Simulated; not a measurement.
Predict the output of the script below (Python API).

`c3h7b2f.py`
```python
"""Electronic structure of the C3H7B2F molecule."""

import json
import warnings

import dft
import numpy as np

warnings.simplefilter("ignore", dft.DeckWarning)

geometry_ang = [
    ("B", (1.3315, -0.686, 0.7947)),
    ("C", (0.574, -0.0012, -0.4325)),
    ("B", (0.4219, 1.5705, -0.1844)),
    ("F", (1.5993, 2.3842, 0.0176)),
    ("C", (-0.7553, -0.6666, -0.7046)),
    ("C", (-1.7712, -0.6631, 0.1697)),
    ("H", (0.7597, -0.8256, 1.8197)),
    ("H", (2.5074, -0.587, 0.8569)),
    ("H", (1.2178, -0.1311, -1.3278)),
    ("H", (-0.608, 2.1071, -0.4057)),
    ("H", (-0.8919, -1.1742, -1.6552)),
    ("H", (-2.7034, -1.1591, -0.0799)),
    ("H", (-1.6818, -0.1678, 1.1316)),
]
system = dft.Crystal.molecule()
for symbol, xyz in geometry_ang:
    system = system.atom(symbol, xyz)

base = system.calculation().basis(gaussian="6-31G*").functional("b3lyp", dispersion="d4").forces()
done = base.run(threads=1, backend="cpu")
data = done.report

for key in ("converged", "free_energy_ev", "reference_energy_ev", "n_frozen", "n_occupied", "n_virtual"):
    print(f"{key:22s} {data[key]}")

state = data["mean_field"]["state"]
print(f"mean field: {state['energy']['hartree']:.7f} Ha, <S^2> = {abs(state['spin_squared']):.4f}, stability: {state.get('stability', {}).get('kind')}")

symbols = [site.symbol for site in system.cartesian_sites]
forces = np.array(data["forces_ev_ang"])
print("largest force", round(float(np.linalg.norm(forces, axis=1).max()), 4), "eV/A, rms", round(float(np.sqrt((forces ** 2).mean())), 4))

charges = data["charge_distribution"]
dipole = np.array(charges["dipole_moment_e_ang"]) * 4.803205
print("dipole (D): {:.3f} {:.3f} {:.3f}, length {:.3f}".format(*dipole, np.linalg.norm(dipole)))
print("atom  Mulliken   Lowdin")
for symbol, m, l in zip(symbols, charges["mulliken_charges_e"], charges["lowdin_charges_e"]):
    print(f"{symbol:4s} {m:9.3f} {l:8.3f}")
with open("c3h7b2f.json", "w") as handle:
    json.dump({k: data[k] for k in ("free_energy_ev", "reference_energy_ev", "n_occupied", "n_virtual")}, handle, indent=1)
```

Running `python c3h7b2f.py` prints:
```text
converged              True
free_energy_ev         -7294.7770508860585
reference_energy_ev    -7294.362832044972
n_frozen               0
n_occupied             [22, 22]
n_virtual              [82, 82]
mean field: -268.0628898 Ha, <S^2> = 0.0000, stability: minimum
largest force 3.6361 eV/A, rms 0.9321
dipole (D): -0.791 -1.190 -0.744, length 1.611
atom  Mulliken   Lowdin
B        0.112   -0.030
C       -0.368   -0.220
B        0.424   -0.043
F       -0.289    0.045
C       -0.092   -0.123
C       -0.326   -0.234
H       -0.011    0.018
H       -0.008    0.018
H        0.163    0.178
H       -0.021    0.016
H        0.137    0.128
H        0.140    0.123
H        0.137    0.124
```

`c3h7b2f.json`, as written:
```json
{
 "free_energy_ev": -7294.7770508860585,
 "reference_energy_ev": -7294.362832044972,
 "n_occupied": [
  22,
  22
 ],
 "n_virtual": [
  82,
  82
 ]
}
```

Notes:
- Total energies depend on the basis set; only differences at equal settings carry meaning.
- The geometry is a force-field or estimated start, not a minimum of this method, and the basis set is short of its limit.
- The Löwdin charges here are taken after orthogonalising the functions within each atom; they differ from plain Löwdin charges, and their signs can be unphysical.
- Total less reference energy is the dispersion correction.
- b3lyp holds the VWN-RPA fit, as in Gaussian; the form of ORCA and Turbomole is b3lyp5.
- Timing: 5.8 s on 1 thread of Intel(R) Xeon(R) 6975P-C (Granite Rapids) (shared host), peak memory 0.28 GiB.

(Lines on the test bed's own set-up are left out of the output.)
